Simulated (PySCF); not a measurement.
# CH3GeO2 (SMILES O=[C](O)[GeH2]): levels of theory compared

Wanted: a comparison of 4 runs (UM06-2X/pc-0, UM06-2X/pc-1, UM06-2X/aug-pc-1, UM06-2X/pc-2) of CH3GeO2. The job is set up through a Python script.

Program for the calculation: PySCF 2.14.0.

### 1 The structure to begin with

CH3GeO2: 7 atoms, total charge 0, spin state doublet. SMILES: `O=[C](O)[GeH2]`. Geometry: a GFN2-xTB relaxation, a rough one for these elements and not checked as a minimum.

Bond lengths: O1–C2 1.198 Å, C2–O3 1.324 Å, C2–Ge4 2.016 Å, O3–H5 0.975 Å, Ge4–H6 1.549 Å, Ge4–H7 1.553 Å. Angles: O1–C2–O3 125.4°, O1–C2–Ge4 124.1°, O3–C2–Ge4 110.5°, C2–O3–H5 112.4°, C2–Ge4–H6 103.1°, C2–Ge4–H7 103.1°, H6–Ge4–H7 100.6°.

### 2 Energy and one-electron properties at UM06-2X/pc-0 (run 1)

Input file input.xyz:

```xyz
7
CH3GeO2
O      0.369280    -0.177670     1.678780
C      0.226560    -0.370290     0.504830
O      0.980300    -1.163900    -0.239600
Ge    -1.228880     0.468290    -0.609500
H      1.692150    -1.589680     0.273170
H     -1.592590     1.744060     0.190610
H     -0.446820     1.089190    -1.798290
```

Input file run.py:

```python
from pyscf import gto, dft

system = gto.M(
    atom='input.xyz',
    spin=1,
    max_memory=1860,
    basis='pc-0',
    charge=0,
    verbose=3,
)

ks = dft.UKS(system)
ks.xc = 'm06-2x'
ks.grids.level = 4
ks.conv_tol = 1e-10
ks.kernel()
if not ks.converged:
    ks = ks.newton().run(ks.mo_coeff, ks.mo_occ)

e_tot = ks.e_tot
print(f'total energy: {e_tot:.8f} hartree')
dip = ks.dip_moment()
pop, q = ks.mulliken_pop()
quad = ks.quad_moment()
```

Started as:

```bash
OMP_NUM_THREADS=1 python run.py
```

Log:

```text
WARN: HOMO -0.202880898228675 >= LUMO -0.202880898228618

converged SCF energy = -2265.07104247843  <S^2> = 0.75289907  2S+1 = 2.002897
total energy: -2265.07104248 hartree
Dipole moment(X, Y, Z, Debye): -0.05440, -1.04521, -1.37143
 ** Mulliken pop       alpha | beta **
pop of  0 O 1s        0.23226 | 0.23225
pop of  0 O 2s        0.76251 | 0.76252
pop of  0 O 3s        0.85761 | 0.85585
pop of  0 O 2px       0.36125 | 0.36621
pop of  0 O 2py       0.34611 | 0.31380
pop of  0 O 2pz       0.33661 | 0.33106
pop of  0 O 3px       0.45696 | 0.46322
pop of  0 O 3py       0.44353 | 0.41710
pop of  0 O 3pz       0.38387 | 0.38229
pop of  1 C 1s        0.27603 | 0.27593
pop of  1 C 2s        0.71814 | 0.71824
pop of  1 C 3s        0.60921 | 0.60089
pop of  1 C 2px       0.22748 | 0.22753
pop of  1 C 2py       0.21165 | 0.20950
pop of  1 C 2pz       0.28640 | 0.28062
pop of  1 C 3px       0.23168 | 0.24222
[... 32 lines of this table left out ...]
pop of  3 Ge 3dx2-y2    0.99897 | 0.99915
pop of  4 H 1s        0.24403 | 0.24354
pop of  4 H 2s        0.08349 | 0.08305
pop of  5 H 1s        0.27246 | 0.25572
pop of  5 H 2s        0.24548 | 0.24828
pop of  6 H 1s        0.26948 | 0.25993
pop of  6 H 2s        0.24713 | 0.25352
In total            29.00000 | 28.00000
 ** Mulliken atomic charges   ( Nelec_alpha | Nelec_beta ) **
charge of  0O =     -0.30503  (     4.18071      4.12432 )
charge of  1C =      0.17736  (     2.91325      2.90939 )
charge of  2O =     -0.44777  (     4.22573      4.22205 )
charge of  3Ge =      0.28156  (    16.31823     15.40021 )
charge of  4H =      0.34588  (     0.32752      0.32659 )
charge of  5H =     -0.02194  (     0.51794      0.50400 )
charge of  6H =     -0.03006  (     0.51661      0.51345 )
Traceless quadrupole moment (Debye*A):
```

Run time: 29 s. Hardware: 1 thread of Arm Neoverse V2, shared host; peak memory 0.36 GiB.

Atomic charges (e):

```csv
atom,Mulliken
O1,-0.305
C2,+0.177
O3,-0.448
Ge4,+0.282
H5,+0.346
H6,-0.022
H7,-0.030
```

### 3 Energy and one-electron properties at UM06-2X/pc-1 (run 2)

Input file geometry.xyz:

```xyz
7

O      0.369280    -0.177670     1.678780
C      0.226560    -0.370290     0.504830
O      0.980300    -1.163900    -0.239600
Ge    -1.228880     0.468290    -0.609500
H      1.692150    -1.589680     0.273170
H     -1.592590     1.744060     0.190610
H     -0.446820     1.089190    -1.798290
```

Input file calc.py:

```python
from pyscf import gto, dft

mol = gto.M(
    atom='geometry.xyz',
    spin=1,
    basis='pc-1',
    max_memory=1860,
    verbose=3,
)

mf = dft.UKS(mol, xc='m06-2x')
mf.conv_tol = 1e-10
mf.grids.level = 4
mf.kernel()
if not mf.converged:
    mf = mf.newton().run(mf.mo_coeff, mf.mo_occ)

e_final = mf.e_tot
print('E = %.10f Eh' % e_final)
dip = mf.dip_moment()
pop, q = mf.mulliken_pop()
quad = mf.quad_moment()
```

Started as:

```bash
OMP_NUM_THREADS=1 python calc.py
```

Log:

```text
WARN: HOMO -0.189857975911367 >= LUMO -0.189857975911369

converged SCF energy = -2267.13466197056  <S^2> = 0.75329769  2S+1 = 2.003295
E = -2267.1346619706 Eh
Dipole moment(X, Y, Z, Debye): -0.04918, -0.97036, -1.47875
 ** Mulliken pop       alpha | beta **
pop of  0 O 1s        0.99909 | 0.99908
pop of  0 O 2s        0.40545 | 0.40391
pop of  0 O 3s        0.49050 | 0.49104
pop of  0 O 2px       0.50665 | 0.50966
pop of  0 O 2py       0.48931 | 0.45215
pop of  0 O 2pz       0.47235 | 0.46580
pop of  0 O 3px       0.31596 | 0.31808
pop of  0 O 3py       0.30799 | 0.29503
pop of  0 O 3pz       0.21069 | 0.21153
pop of  0 O 3dxy      0.00019 | 0.00019
pop of  0 O 3dyz      0.00377 | 0.00398
pop of  0 O 3dz^2     0.00516 | 0.00518
pop of  0 O 3dxz      0.00332 | 0.00330
pop of  0 O 3dx2-y2    0.00014 | 0.00013
pop of  1 C 1s        0.99866 | 0.99862
pop of  1 C 2s        0.34637 | 0.34103
[... 61 lines of this table left out ...]
pop of  5 H 2py       0.00251 | 0.00269
pop of  5 H 2pz       0.00115 | 0.00116
pop of  6 H 1s        0.37830 | 0.35991
pop of  6 H 2s        0.11749 | 0.11932
pop of  6 H 2px       0.00126 | 0.00118
pop of  6 H 2py       0.00097 | 0.00090
pop of  6 H 2pz       0.00211 | 0.00185
In total            29.00000 | 28.00000
 ** Mulliken atomic charges   ( Nelec_alpha | Nelec_beta ) **
charge of  0O =     -0.36964  (     4.21057      4.15908 )
charge of  1C =      0.26802  (     2.87721      2.85477 )
charge of  2O =     -0.38417  (     4.19488      4.18929 )
charge of  3Ge =      0.20219  (    16.33375     15.46406 )
charge of  4H =      0.24097  (     0.38055      0.37848 )
charge of  5H =      0.02592  (     0.50292      0.47117 )
charge of  6H =      0.01671  (     0.50012      0.48317 )
Traceless quadrupole moment (Debye*A):
```

Wall time 55 s (1 thread of Arm Neoverse V2, shared host); peak memory 0.47 GiB.

Atomic charges (e):

```csv
atom,Mulliken
O1,-0.370
C2,+0.268
O3,-0.384
Ge4,+0.202
H5,+0.241
H6,+0.026
H7,+0.017
```

Run 3 isn't shown in full; the table further down has it.

### 4 The charge distribution at UM06-2X/pc-2 (run 4)

Input file input.py:

```python
# O=[C](O)[GeH2]
from pyscf import gto, dft

mol = gto.M(
    atom='''
O    0.369280  -0.177670   1.678780
C    0.226560  -0.370290   0.504830
O    0.980300  -1.163900  -0.239600
Ge  -1.228880   0.468290  -0.609500
H    1.692150  -1.589680   0.273170
H   -1.592590   1.744060   0.190610
H   -0.446820   1.089190  -1.798290
''',
    max_memory=1860,
    spin=1,
    basis='pc-2',
    verbose=4,
)

mf = dft.UKS(mol, xc='m06-2x')
mf.grids.level = 4
mf.conv_tol = 1e-10
mf.kernel()
if not mf.converged:
    mf = mf.newton().run(mf.mo_coeff, mf.mo_occ)

etot = mf.e_tot
print('E = %.10f Eh' % etot)
mf.analyze()
quad = mf.quad_moment()
```

Started as:

```bash
OMP_NUM_THREADS=1 python input.py
```

Log:

```text
PySCF version 2.14.0

[... 57 lines left out ...]
WARN: HOMO -0.186662481502072 >= LUMO -0.186662481502076
[... 62 lines left out ...]
Nuclear Repulsion Energy =             243.922315507402061
[... 2 lines left out ...]
Two-electron Coulomb Energy =         1233.147295834736042
[... 5 lines left out ...]
MO #2   energy= -50.4696096095188  | -50.4682119602624  occ= 1 | 1
[... 206 lines left out ...]
Dipole moment(X, Y, Z, Debye): -0.10455, -0.99984, -1.57738
Traceless quadrupole moment (Debye*A):
```

It took 3.3 min on 1 thread of Arm Neoverse V2, shared host; peak memory 1.6 GiB.

Atomic charges (e):

```csv
atom,Mulliken
O1,-0.418
C2,+0.469
O3,-0.390
Ge4,+0.212
H5,+0.220
H6,-0.044
H7,-0.050
```

### 5 Overview of the runs

```csv
run,level,energy (Eh),dipole moment (D),HOMO energy (eV),LUMO energy (eV),wall time
1,UM06-2X/pc-0,-2265.071042,1.73,-7.97,-2.82,29 s
2,UM06-2X/pc-1,-2267.134662,1.77,-8.15,-3.44,55 s
3,UM06-2X/aug-pc-1,-2267.152631,1.82,-8.13,-3.57,1.9 min
4,UM06-2X/pc-2,-2267.385509,1.87,-8.12,-3.37,3.3 min
```

Convergence of the HOMO energy (highest over α and β) of doublet CH3GeO2 with the basis set, against the last point:

```csv
basis set,from the last (eV),wall time
pc-0,+0.1508,29 s
pc-1,-0.0272,55 s
aug-pc-1,-0.0067,1.9 min
pc-2,+0.0000,3.3 min
```

Convergence of the total energy of doublet CH3GeO2 with the basis set, against the last point:

```csv
basis set,from the last (mEh),wall time
pc-0,+2314.467,29 s
pc-1,+250.847,55 s
aug-pc-1,+232.879,1.9 min
pc-2,+0.000,3.3 min
```

### 6 Outcome

| quantity | value |
| --- | --- |
| run 4: total energy | -2267.38551 Eh |
| run 4: dipole moment | 1.87 D |
| run 4: HOMO energy (highest over α and β) | -8.12 eV |
| run 4: LUMO energy (lowest over α and β) | -3.37 eV |
| run 4: ⟨S²⟩ | 0.754 |

**Reading.** For the HOMO energy (highest over α and β) of doublet CH3GeO2 to stay within 0.1 eV of the last point, pc-1 is the first point of the series from which all later ones do (55 s against 3.3 min). The dipole moment (its size) runs from 1.73 D (UM06-2X/pc-0) to 1.87 D (UM06-2X/pc-2). All runs together took 6.6 min, the longest 3.3 min.
